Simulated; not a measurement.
# CuF3 (element-swapped structure): how the settings move a single-point run, part 2 of 2

Aim: see which settings change the result for CuF3 (element-swapped structure), by how much, and at what cost.

Reference level DFT r2SCAN, plane waves, PAW, scalar-relativistic, collinear spin. The steps go on from the part before.

### Step 4. Changed: dispersion d3bj

File input.yaml:

```yaml
crystal:
  lattice:
    - [0.0, 3.80177298, 3.80177298]
    - [3.80177298, 0.0, 3.80177298]
    - [3.80177298, 3.80177298, 0.0]
  atoms:
    - { symbol: Cu, position: [0.0, 0.0, 0.0], spin: -1.1 }
    - { symbol: Cu, position: [0.5, 0.5, 0.5], spin: 1.1 }
    - { symbol: F, position: [0.75, 0.25, 0.25] }
    - { symbol: F, position: [0.25, 0.75, 0.75] }
    - { symbol: F, position: [0.25, 0.75, 0.25] }
    - { symbol: F, position: [0.75, 0.25, 0.75] }
    - { symbol: F, position: [0.25, 0.25, 0.75] }
    - { symbol: F, position: [0.75, 0.75, 0.25] }
kpoints:
  mp_grid: { grid: [4, 4, 4], shift: [0, 0, 0] }
magnetization:
  spin_polarized: true
scf:
  occupations: { method: fermi_dirac, width: 0.049 }
hamiltonian:
  pseudopotentials: { kind: paw }
  xc: r2scan
  dispersion: d3bj
basis:
  ecutwfc: 500
output:
  forces: true
  stress: true
  eigenvalues: true
```

Command:

```
$ dft run input.yaml --threads 1 --pin off --max-ram 2560MiB --backend cpu --events-out ev --progress --plain --runs-dir out
```

Standard output, shortened:

```text
Warning: the engine holds no damping parameters fitted to this dispersion correction and functional, so the run takes those fitted to r2scan beside the three-body term, which d3bj leaves out (hamiltonian.dispersion, under Limitations)
Warning: RAYON_NUM_THREADS=1 ignored (pool sized by the plan → 1); use --threads N
[...]
Pseudopotentials: kind: paw
Pseudopotential: Cu, paw, valence charge 19, recommended cutoff 500 eV (meta_gga), Cu.paw
Pseudopotential: F, paw, valence charge 7, recommended cutoff 500 eV (meta_gga), F.paw
Functional definition: r2SCAN
[...]
Crystal: 8 atoms, lattice volume = 109.898 Å³
Basis set: ecut = 500 eV, 2741 PW (Γ), exchange–correlation on 160×160×160 points (64 copies of the dense FFT grid, shifted against one another)
Bands: 50, of which v1, the nominal top of the filled ones, is band 40 counted from 1 (39 counted from 0)
Symmetry: 48 space group operations
Space group: Fm-3m (ITA 225), of the structure as read, at distance tolerance 4.8e-5 Å
[...]
SCF converged after 16 iterations
Magnetization: 0.0000 μB (40.0000 up, 40.0000 down)
Absolute magnetization: 2.6436 μB (∫|ρ↑−ρ↓|, with the PAW one-centre terms)
Spin contamination: 1.3030 ħ² per cell (⟨S²⟩ above its minimum at these occupations)
[...]
Free energy (F): -18116.743879 eV
[...]
E sigma→0 (E₀):  -18116.743877 eV
Entropy (-TS):   -0.000004 eV (-0.001 meV/atom)
Fermi energy:    0.427803 eV
[...]
--- Forces (eV/Å), atoms counted from 1 ---
  atom   1  Cu     0.00000000    -0.00000000     0.00000000
  atom   2  Cu     0.00000000    -0.00000000     0.00000000
  atom   3  F     -0.00000000     0.00000000     0.00000000
  atom   4  F      0.00000000    -0.00000000    -0.00000000
  atom   5  F      0.00000000    -0.00000000    -0.00000000
  atom   6  F      0.00000000     0.00000000     0.00000000
  atom   7  F      0.00000000    -0.00000000    -0.00000000
  atom   8  F      0.00000000    -0.00000000     0.00000000
[...]
--- Stress (GPa, compression-positive) ---
       -6.679896       0.000000       0.000000
       -0.000000      -6.679896      -0.000000
        0.000000      -0.000000      -6.679896
  P = ⅓ Tr σ = -6.6799 GPa (-66.799 kbar)
--- Band table (eV; the first three rows and the last of 16) ---
[...]
```

Wall time 15 s (1 thread of Arm Neoverse V2, shared host); peak memory 0.69 GiB.

The energy moves by -44.3 meV/atom, nearly all of it the dispersion term itself (-44.3 meV/atom); that offset belongs to the model and is no gain or loss of stability; the pressure goes from -6.1 to -6.7 GPa. The damping parameters are borrowed, as the log notes.

### Step 5. Variant: eigensolver.kind davidson, ecutwfc 600 eV, ecutrho_ratio 6

File input.yaml:

```yaml
crystal:
  lattice:
    - [0.0, 3.80177298, 3.80177298]
    - [3.80177298, 0.0, 3.80177298]
    - [3.80177298, 3.80177298, 0.0]
  atoms:
    - { symbol: Cu, position: [0.0, 0.0, 0.0], spin: -1.1 }
    - { symbol: Cu, position: [0.5, 0.5, 0.5], spin: 1.1 }
    - { symbol: F, position: [0.75, 0.25, 0.25] }
    - { symbol: F, position: [0.25, 0.75, 0.75] }
    - { symbol: F, position: [0.25, 0.75, 0.25] }
    - { symbol: F, position: [0.75, 0.25, 0.75] }
    - { symbol: F, position: [0.25, 0.25, 0.75] }
    - { symbol: F, position: [0.75, 0.75, 0.25] }
kpoints:
  mp_grid: { grid: [4, 4, 4], shift: [0, 0, 0] }
magnetization:
  spin_polarized: true
scf:
  occupations: { method: fermi_dirac, width: 0.049 }
  eigensolver: { kind: davidson }
hamiltonian:
  pseudopotentials: { kind: paw }
  xc: r2scan
basis:
  ecutwfc: "600 eV"
  ecutrho_ratio: 6
output:
  forces: true
  stress: true
  eigenvalues: true
```

Command:

```
$ dft run input.yaml --threads 1 --pin off --max-ram 2560MiB --backend cpu --events-out ev --progress --plain --runs-dir out
```

Standard output, shortened:

```text
Warning: RAYON_NUM_THREADS=1 ignored (pool sized by the plan → 1); use --threads N
[...]
Pseudopotentials: kind: paw
Pseudopotential: Cu, paw, valence charge 19, recommended cutoff 500 eV (meta_gga), Cu.paw
Pseudopotential: F, paw, valence charge 7, recommended cutoff 500 eV (meta_gga), F.paw
Functional definition: r2SCAN
[...]
Crystal: 8 atoms, lattice volume = 109.898 Å³
Basis set: ecut = 600 eV, 3695 PW (Γ), exchange–correlation on 216×216×216 points (64 copies of the dense FFT grid, shifted against one another)
Bands: 50, of which v1, the nominal top of the filled ones, is band 40 counted from 1 (39 counted from 0)
Symmetry: 48 space group operations
Space group: Fm-3m (ITA 225), of the structure as read, at distance tolerance 4.8e-5 Å
Magnetic group: BNS 225.121 (UNI 1623), of the structure as read, at distance tolerance 4.8e-5 Å
k-points: 8 of 64
[...]
Starting moments: Σ|m| = 2.2 μB on 2 of 8 sites
[...]
Spin contamination: 1.3033 ħ² per cell (⟨S²⟩ above its minimum at these occupations)
[...]
Free energy (F): -18116.424303 eV
[...]
E sigma→0 (E₀):  -18116.424301 eV
Entropy (-TS):   -0.000004 eV (-0.001 meV/atom)
Fermi energy:    0.426660 eV
[...]
--- Forces (eV/Å), atoms counted from 1 ---
  atom   1  Cu     0.00000000    -0.00000000     0.00000000
  atom   2  Cu     0.00000000    -0.00000000    -0.00000000
  atom   3  F      0.00000000    -0.00000000    -0.00000000
  atom   4  F     -0.00000000    -0.00000000     0.00000000
  atom   5  F      0.00000000     0.00000000    -0.00000000
  atom   6  F      0.00000000    -0.00000000    -0.00000000
  atom   7  F      0.00000000    -0.00000000     0.00000000
  atom   8  F      0.00000000     0.00000000    -0.00000000
[...]
--- Stress (GPa, compression-positive) ---
       -6.154147       0.000000      -0.000000
        0.000000      -6.154147       0.000000
        0.000000      -0.000000      -6.154147
  P = ⅓ Tr σ = -6.1541 GPa (-61.541 kbar)
--- Band table (eV; the first three rows and the last of 16) ---
[...]
```

It took 27 s on 1 thread of Arm Neoverse V2, shared host; peak memory 1.2 GiB.

Changing the solver, cutoff and numerical grids moves the energy by -4.3 meV/atom.

### Step 6. Side by side

The summary covers parts 1 to 2.

| run | ending | energy change | pressure (GPa) | abs. moment (μB) | force (eV/Å) | cycles | time |
| --- | --- | --- | --- | --- | --- | --- | --- |
| reference | converged | 0 | -6.1 | 2.64 | 0.00 | 16 | 18 s |
| 1: lower_state_search off, scf.algorithm direct_min, hubbard.sites [{species: Cu, l: d, u_eff: 5.0}], hubbard.double_counting amf | converged | -270.9 meV/atom (U changed: no physical gain or loss) | -6.8 | 3.20 | 0.00 | 14 | 39 s |
| 2: dispersion d3bj | converged | -44.3 meV/atom (offset of the dispersion model) | -6.7 | 2.64 | 0.00 | 16 | 15 s |
| 3: eigensolver.kind davidson, ecutwfc 600 eV, ecutrho_ratio 6 | converged | -4.3 meV/atom | -6.2 | 2.64 | 0.00 | 15 | 27 s |

Times don't compare one to one where runs were asked for different outputs or read a saved state (see the inputs); cycles may leave out searches for a lower state.

Residual by cycle in the longest SCF loop of each run; runs are numbered as in the table. The quantity is the density residual dr2, in eV.

| cycle | reference | run 1 | run 2 | run 3 |
| --- | --- | --- | --- | --- |
| 1 | 42.2 | 42.1 | 42.2 | 42.2 |
| 2 | 1.17 | 1.19 | 1.17 | 1.12 |
| 4 | 0.251 | 0.261 | 0.251 | 0.251 |
| 5 | 0.263 | 0.866 | 0.263 | 0.266 |
| 6 | 0.108 | 4.13 | 0.108 | 0.113 |
| 8 | 0.00785 | 1.72 | 0.00785 | 0.0072 |
| 9 | 0.00218 | 0.134 | 0.00218 | 0.00149 |
| 11 | 1.4e-4 | 3.4e-4 | 1.4e-4 | 1.7e-4 |
| 12 | 3.4e-5 | 6.7e-6 | 3.4e-5 | 3.4e-5 |
| 13 | 2.5e-5 | 2.3e-7 | 2.5e-5 | 2.7e-5 |
| 15 | 3.1e-7 | - | 3.1e-7 | 3.6e-8 |
| 16 | 4.4e-9 | - | 4.4e-9 | - |

«eigensolver.kind davidson, ecutwfc 600 eV, ecutrho_ratio 6» moves the energy by -4.3 meV/atom. A changed U is a change of model: its shifts are not errors of convergence. Of the variants the dearest is «lower_state_search off, scf.algorithm direct_min, hubbard.sites [{species: Cu, l: d, u_eff: 5.0}], hubbard.double_counting amf» (39 s), the cheapest «dispersion d3bj» (15 s), on a shared host.

The reference has limits of its own: its magnetic state comes from one start and may not be the lowest; the structure is made up and not relaxed.
